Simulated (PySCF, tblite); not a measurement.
**C4H10AsBO: geometry, infrared bands and NMR shifts**

Wanted: the infrared bands and NMR shifts of C4H10AsBO (`B[AsH]C/C=C/OC`), by calculation.

Programs: tblite 0.8.0 and PySCF 2.14.0, with density-fitted response routines of our own. Each step states its level of theory. These are calculated values for one molecule in the gas phase, unless marked as measured. Atoms are numbered from 0 throughout.

## 1. Starting geometry

17 atoms, charge 0, multiplicity 1; geometry from: force field or distance geometry start.

Bonds of the start (Å): B0–As1 2.03, As1–C2 1.99, C2–C3 1.49, C3–C4 1.32, C4–O5 1.39, O5–C6 1.43, B0–H7 1.18, B0–H8 1.18, As1–H9 1.55, C2–H10 1.12, C2–H11 1.12, C3–H12 1.10, C4–H13 1.09, C6–H14 1.11, C6–H15 1.10, C6–H16 1.11.

## 2. Relaxing the molecule with GFN2-xTB

Job settings and geometry (Å):

```
{"job": {"kind": "relax", "xc": "GFN2-xTB", "basis": "xTB"}, "charge": 0, "multiplicity": 1}
B     -3.777200     0.103300    -0.306600
As    -2.080200     0.981900     0.377400
C     -1.162100    -0.765000     0.647500
C      0.259100    -0.545000     1.021400
C      1.153600    -0.083600     0.171200
O      2.475900     0.085400     0.556100
C      3.463500     0.590400    -0.340800
H     -4.478400    -0.486200     0.440200
H     -4.029200     0.126200    -1.458900
H     -1.508600     1.164400    -1.052000
H     -1.233000    -1.370100    -0.286600
H     -1.694300    -1.313500     1.459500
H      0.571200    -0.816400     2.041600
H      0.859600     0.169500    -0.850400
H      4.437400     0.647200     0.186400
H      3.553400    -0.086200    -1.202100
H      3.182300     1.609700    -0.674200
```

Started as:

```console
$ OMP_NUM_THREADS=1 python probes_run.py task.json out
```

This one command runs all jobs of the session in turn.

What it wrote:

```text
step      E/eV     max force
  0    -578.34259    1.465
  1    -578.40277    1.094
  2    -578.44150    0.613
  3    -578.46596    0.422
  4    -578.47730    0.296
  5    -578.48566    0.244
  6    -578.49463    0.263
  7    -578.50085    0.215
  8    -578.50505    0.156
  9    -578.50816    0.167
 10    -578.51147    0.160
 11    -578.51516    0.172
 12    -578.51886    0.164
 13    -578.52194    0.142
 14    -578.52407    0.113
 15    -578.52556    0.082
 16    -578.52679    0.093
 17    -578.52795    0.085
 18    -578.52926    0.097
 19    -578.53090    0.106
 20    -578.53314    0.155
 21    -578.53631    0.228
 22    -578.54046    0.240
 23    -578.54481    0.188
 24    -578.54831    0.150
 25    -578.55062    0.101
 26    -578.55238    0.132
 27    -578.55411    0.122
 28    -578.55613    0.112
 29    -578.55846    0.136
 30    -578.56100    0.169
 31    -578.56300    0.170
 32    -578.56433    0.147
 33    -578.56582    0.101
 34    -578.56745    0.100
 35    -578.56864    0.109
 36    -578.57012    0.093
 37    -578.57125    0.083
 38    -578.57228    0.076
 39    -578.57340    0.109
 40    -578.57485    0.116
 41    -578.57638    0.094
 42    -578.57777    0.087
 43    -578.57885    0.084
 44    -578.57989    0.115
 45    -578.58095    0.098
 46    -578.58230    0.066
 47    -578.58277    0.065
 48    -578.58360    0.080
 49    -578.58443    0.083
 50    -578.58576    0.075
 51    -578.58700    0.079
 52    -578.58795    0.068
 53    -578.58861    0.054
 54    -578.58920    0.056
 55    -578.58978    0.063
 56    -578.59031    0.054
 57    -578.59082    0.058
 58    -578.59136    0.066
 59    -578.59217    0.065
 60    -578.59299    0.073
 61    -578.59373    0.064
 62    -578.59442    0.064
 63    -578.59527    0.082
 64    -578.59640    0.089
 65    -578.59765    0.084
 66    -578.59868    0.075
 67    -578.59944    0.075
 68    -578.60013    0.083
 69    -578.60093    0.080
 70    -578.60177    0.099
 71    -578.60243    0.081
 72    -578.60283    0.054
 73    -578.60319    0.052
 74    -578.60356    0.048
 75    -578.60403    0.053
 76    -578.60481    0.060
 77    -578.60568    0.070
 78    -578.60638    0.054
 79    -578.60682    0.042
 80    -578.60720    0.043
 81    -578.60756    0.041
 82    -578.60787    0.054
 83    -578.60810    0.054
 84    -578.60835    0.049
 85    -578.60866    0.045
 86    -578.60894    0.043
 87    -578.60913    0.032
 88    -578.60926    0.033
 89    -578.60941    0.046
 90    -578.60963    0.058
 91    -578.60998    0.064
 92    -578.61033    0.047
 93    -578.61060    0.047
 94    -578.61080    0.038
 95    -578.61098    0.040
 96    -578.61116    0.032
 97    -578.61132    0.026
 98    -578.61144    0.025
 99    -578.61154    0.026
100    -578.61166    0.031
101    -578.61183    0.028
102    -578.61206    0.043
103    -578.61235    0.043
104    -578.61265    0.038
105    -578.61293    0.041
106    -578.61323    0.045
107    -578.61358    0.049
108    -578.61405    0.049
109    -578.61456    0.067
110    -578.61492    0.059
111    -578.61528    0.043
112    -578.61552    0.028
113    -578.61579    0.028
114    -578.61594    0.028
115    -578.61611    0.028
116    -578.61624    0.027
117    -578.61635    0.022
118    -578.61642    0.017
119    -578.61649    0.019
120    -578.61655    0.017
121    -578.61663    0.018
122    -578.61670    0.015
123    -578.61677    0.015
124    -578.61682    0.020
125    -578.61689    0.018
126    -578.61696    0.019
127    -578.61703    0.017
128    -578.61710    0.018
129    -578.61716    0.021
130    -578.61723    0.022
131    -578.61731    0.022
132    -578.61739    0.021
133    -578.61748    0.026
134    -578.61757    0.027
135    -578.61767    0.028
136    -578.61777    0.021
137    -578.61787    0.022
138    -578.61795    0.023
139    -578.61802    0.017
140    -578.61806    0.012
141    -578.61809    0.014
142    -578.61811    0.013
143    -578.61813    0.010
144    -578.61815    0.011
145    -578.61818    0.013
146    -578.61821    0.020
147    -578.61824    0.021
148    -578.61829    0.017
149    -578.61835    0.019
150    -578.61842    0.020
151    -578.61851    0.023
152    -578.61861    0.028
153    -578.61871    0.026
154    -578.61879    0.022
155    -578.61886    0.017
156    -578.61891    0.017
157    -578.61895    0.028
158    -578.61901    0.034
159    -578.61906    0.024
160    -578.61919    0.023
161    -578.61924    0.022
162    -578.61935    0.025
163    -578.61944    0.017
164    -578.61949    0.016
165    -578.61952    0.027
166    -578.61956    0.013
167    -578.61958    0.009
```

Along the way: (not every step is listed)

```csv
step,energy from step 0 (eV),largest force (eV/Å)
0,0.0000,1.4647
1,-0.0602,1.0941
2,-0.0989,0.6134
3,-0.1234,0.4224
4,-0.1347,0.2963
5,-0.1431,0.2435
6,-0.1520,0.2632
7,-0.1583,0.2147
8,-0.1625,0.1558
23,-0.2022,0.1880
38,-0.2297,0.0764
53,-0.2460,0.0537
68,-0.2575,0.0828
83,-0.2655,0.0541
98,-0.2689,0.0250
113,-0.2732,0.0283
128,-0.2745,0.0185
143,-0.2755,0.0099
158,-0.2764,0.0341
162,-0.2768,0.0248
163,-0.2769,0.0171
164,-0.2769,0.0165
165,-0.2769,0.0267
166,-0.2770,0.0133
167,-0.2770,0.0093
```

Close pairs (by a distance rule), those that changed most:

```csv
bond,before (Å),after (Å),change (Å)
B0–As1,2.030,1.975,-0.054
As1–H9,1.550,1.506,-0.044
As1–C2,1.992,2.025,+0.033
C2–H10,1.115,1.091,-0.024
C4–O5,1.388,1.365,-0.022
C2–H11,1.115,1.094,-0.021
O5–C6,1.426,1.405,-0.021
C6–H14,1.109,1.089,-0.020
```

The final coordinates are the input of the step that follows.

## 3. Vibrational analysis with GFN2-xTB

Job settings and geometry (Å):

```
{"job": {"kind": "ir", "xc": "GFN2-xTB", "basis": "xTB"}, "charge": 0, "multiplicity": 1}
B     -3.791783     0.014788    -0.475708
As    -2.446878     0.757708     0.765947
C     -1.096811    -0.747076     0.650020
C      0.255354    -0.300237     1.058863
C      1.256559    -0.121644     0.205251
O      2.487412     0.309048     0.610159
C      3.443024     0.454733    -0.409632
H     -4.109100    -1.111862    -0.400602
H     -4.368083     0.694068    -1.236003
H     -1.773327     1.646577    -0.246105
H     -1.080578    -1.142872    -0.366889
H     -1.463372    -1.529135     1.321023
H      0.415078    -0.082467     2.105732
H      1.144878    -0.324898    -0.855801
H      4.360079     0.788097     0.072966
H      3.630241    -0.495553    -0.922607
H      3.130309     1.202754    -1.147013
```

What it wrote:

```text
mode    cm-1     km/mol
  1      32.9      2.65
  2      36.5      0.02
  3      67.4      0.62
  4     124.4      0.13
  5     141.5      0.64
  6     164.9      3.57
  7     207.8      1.39
  8     231.3      6.10
  9     289.7      0.90
 10     423.8     22.14
 11     474.5     15.15
 12     499.2      8.04
 13     566.3     27.14
 14     582.4      5.36
 15     655.5     20.43
 16     707.8     26.18
 17     734.5      5.07
 18     788.6     42.29
 19     845.1     77.48
 20     974.1     22.85
 21    1001.2     42.50
 22    1048.7     11.89
 23    1125.2     27.75
 24    1129.4      2.06
 25    1148.1    117.88
 26    1159.3     95.50
 27    1168.6     67.87
 28    1205.2    229.62
 29    1254.7     14.08
 30    1305.6      7.69
 31    1408.6      0.06
 32    1441.5      1.45
 33    1472.2      6.14
 34    1480.2      9.21
 35    1709.6    154.00
 36    1875.2    683.00
 37    2606.9    150.44
 38    2640.0    137.45
 39    2915.6     48.60
 40    2922.0     49.31
 41    2933.5     51.57
 42    2950.1     22.15
 43    3004.2     52.88
 44    3030.3     21.21
 45    3071.3     32.91
```

The strongest bands and the atoms that carry them (share of the mass-weighted mode):

```csv
cm⁻¹,km/mol,atoms
845,77.5,"H9 33 %, C2 23 %, H11 18 %, H10 16 %"
1148,117.9,"H11 29 %, C2 20 %, C3 13 %, O5 13 %"
1159,95.5,"H7 42 %, H8 41 %, B0 10 %"
1205,229.6,"O5 30 %, C4 22 %, H14 12 %"
1710,154.0,"C4 47 %, C3 47 %"
1875,683.0,H9 99 %
2607,150.4,"H7 70 %, H8 26 %"
2640,137.4,"H8 67 %, H7 23 %, B0 11 %"
```

## 4. Nuclear shieldings: PBE0/pcSseg-1

Same as in step 3 but for these lines:

```diff
@@ -1,2 +1,2 @@
-{"job": {"kind": "ir", "xc": "GFN2-xTB", "basis": "xTB"}, "charge": 0, "multiplicity": 1}
+{"job": {"kind": "nmr", "xc": "PBE0", "basis": "pcSseg-1"}, "charge": 0, "multiplicity": 1}
 B     -3.791783     0.014788    -0.475708
```

Method: GIAO PBE0/pcSseg-1 NMR shielding, non-relativistic, gas phase.

What it wrote:

```text
coarse grid: 63136 points
cycle   1  E = -2493.4016326705  dE = -1.731e-01  |g| = 8.385e-01  |ddm| = 3.683e+00
cycle   2  E = -2493.3643316147  dE =  3.730e-02  |g| = 8.408e-01  |ddm| = 1.039e+00
cycle   3  E = -2493.4631349619  dE = -9.880e-02  |g| = 1.984e-01  |ddm| = 7.299e-01
cycle   4  E = -2493.4698302083  dE = -6.695e-03  |g| = 4.795e-02  |ddm| = 1.407e-01
cycle   5  E = -2493.4701127780  dE = -2.826e-04  |g| = 1.541e-02  |ddm| = 4.215e-02
cycle   6  E = -2493.4701675375  dE = -5.476e-05  |g| = 4.603e-03  |ddm| = 1.680e-02
cycle   7  E = -2493.4701723362  dE = -4.799e-06  |g| = 1.202e-03  |ddm| = 5.171e-03
final grid: 134048 points
cycle   8  E = -2493.4702323373  dE =  3.416e-07  |g| = 1.844e-03  |ddm| = 4.221e-03
cycle   9  E = -2493.4702309184  dE =  1.419e-06  |g| = 3.073e-03  |ddm| = 5.158e-03
cycle  10  E = -2493.4702331802  dE = -2.262e-06  |g| = 3.309e-04  |ddm| = 3.009e-03
cycle  11  E = -2493.4702332065  dE = -2.633e-08  |g| = 4.401e-05  |ddm| = 3.365e-04
cycle  12  E = -2493.4702332069  dE = -3.911e-10  |g| = 8.724e-06  |ddm| = 4.952e-05
converged SCF energy = -2493.4702332069

GIAO shielding tensors (ppm)
atom      isotropic    diamagn.    paramagn.     s11        s22        s33       span
  0 B       -5.626     192.158    -197.785   -132.663    -23.273    139.056    271.719
  1 As    1464.521    2877.517   -1412.996   1269.996   1360.460   1763.105    493.109
  2 C      162.923     249.187     -86.264    129.861    168.617    190.291     60.430
  3 C       75.017     255.780    -180.763    -19.829     88.884    155.995    175.823
  4 C       30.622     258.139    -227.517    -61.769     75.011     78.623    140.392
  5 O      244.430     394.919    -150.489    143.387    288.471    301.433    158.047
  6 C      127.120     243.194    -116.075     94.955    102.130    184.275     89.320
  7 H       21.815      28.903      -7.088      9.127     27.042     29.276     20.149
  8 H       21.632      28.680      -7.049      9.881     26.890     28.123     18.242
  9 H       27.962      30.246      -2.284     20.872     25.612     37.403     16.532
 10 H       28.645      33.180      -4.535     23.043     28.674     34.217     11.173
 11 H       28.970      30.763      -1.793     23.700     27.282     35.928     12.228
 12 H       26.305      32.498      -6.193     23.423     25.823     29.668      6.245
 13 H       25.644      35.734     -10.089     22.583     23.873     30.477      7.895
 14 H       27.882      26.611       1.271     24.088     25.779     33.780      9.692
 15 H       28.163      28.079       0.084     24.753     25.895     33.840      9.087
 16 H       28.147      29.123      -0.976     24.535     26.247     33.660      9.125
```

It took 30 s on 1 thread of Arm Neoverse V2, shared host; peak memory 0.86 GiB.

The references, computed at this level on geometries of the same kind, shield at (ppm): ¹H TMS 31.72, ¹³C TMS 186.9, ¹⁷O H2O 336.1, ¹¹B BF3·OEt2 100.1, ⁷⁵As AsH3 1989. Their shielding less the atom's gives the shift. The references are single molecules in the gas phase, so shifts against H2O, NH3, PH3, H3PO4 or CFCl3 are not on the usual liquid scales and can be off by tens of ppm. Shifts against hydride references such as AlH4− lie on their own scale. Atoms listed in one row are averaged.

```csv
atoms,environment,σ (ppm),δ (ppm)
C4,alkene carbon bearing oxygen,30.6,156.3
C3,β carbon of an enol-ether or enamine type C=C,75.0,111.9
C6,methyl carbon bonded to O,127.1,59.8
C2,allylic sp3 CH2 bonded to As,162.9,24.0
"H7, H8",hydrogen on a boron bonded to As,21.72,9.99
H13,hydrogen on an alkene carbon bearing oxygen,25.64,6.07
H12,hydrogen on a β carbon of an enol-ether or enamine type C=C,26.30,5.41
H9,"hydrogen on an arsenic bonded to C, B",27.96,3.75
"H14, H15, H16",hydrogen on a methyl carbon bonded to O,28.06,3.65
"H10, H11",hydrogen on an allylic sp3 CH2 bonded to As,28.81,2.91
B0,"boron bonded to As, 2 H",-5.6,105.7
As1,"arsenic bonded to C, B, H",1465,524
O5,ether oxygen,244.4,91.6
```

The run also stored atomic charges by several schemes (e):

```csv
atoms,Mulliken,IAO,Hirshfeld,ESP fit
B0,0.04,-0.20,0.07,0.32
As1,-0.11,0.27,0.10,-0.22
C2,-0.32,-0.40,-0.11,0.07
C3,-0.19,-0.21,-0.09,-0.53
C4,0.16,0.04,0.02,0.16
O5,-0.46,-0.33,-0.12,-0.27
C6,-0.04,-0.20,-0.03,-0.10
```

Mayer bond orders: B0–As1 1.16, As1–C2 0.95, C2–C3 1.06, C3–C4 1.82, C4–O5 0.99, O5–C6 0.91.

## 5. What came out

```
                                                              quantity                                   value
                             strongest single infrared mode (GFN2-xTB)                   1875 cm⁻¹, 683 km/mol
                                          zero-point energy (GFN2-xTB)                           79.4 kcal/mol
                                ¹³C shifts against TMS (PBE0/pcSseg-1)            156.3, 111.9, 59.8, 24.0 ppm
¹H shifts against TMS (PBE0/pcSseg-1, means over atoms taken as alike)  9.99, 6.07, 5.41, 3.75, 3.65, 2.91 ppm
                           ¹¹B shifts against BF3·OEt2 (PBE0/pcSseg-1)                               105.7 ppm
                              ⁷⁵As shifts against AsH3 (PBE0/pcSseg-1)                                 524 ppm
                                ¹⁷O shifts against H2O (PBE0/pcSseg-1)                                91.6 ppm
```

In words: The optimisation took 167 steps and gained 0.277 eV; among the close pairs (by a distance rule), B0–As1 changed most, from 2.030 to 1.975 Å. All 45 modes are real, so the xTB geometry is a minimum. The strongest single mode, at 1875 cm⁻¹, moves mainly H9. GFN2-xTB is a fitted tight-binding method: band positions and strengths are rough. Its intensities can rank the bands wrongly. C4 (alkene carbon bearing oxygen) lies farthest downfield among carbon, at 156.3 ppm; an sp2 carbon further deshielded by the attached heteroatom. At PBE0/pcSseg-1: Shielding is most anisotropic at As1 (span 493 ppm, paramagnetic term -1413 ppm). Spin-orbit coupling is left out, which matters for shieldings and couplings at and beside the heavy atoms.
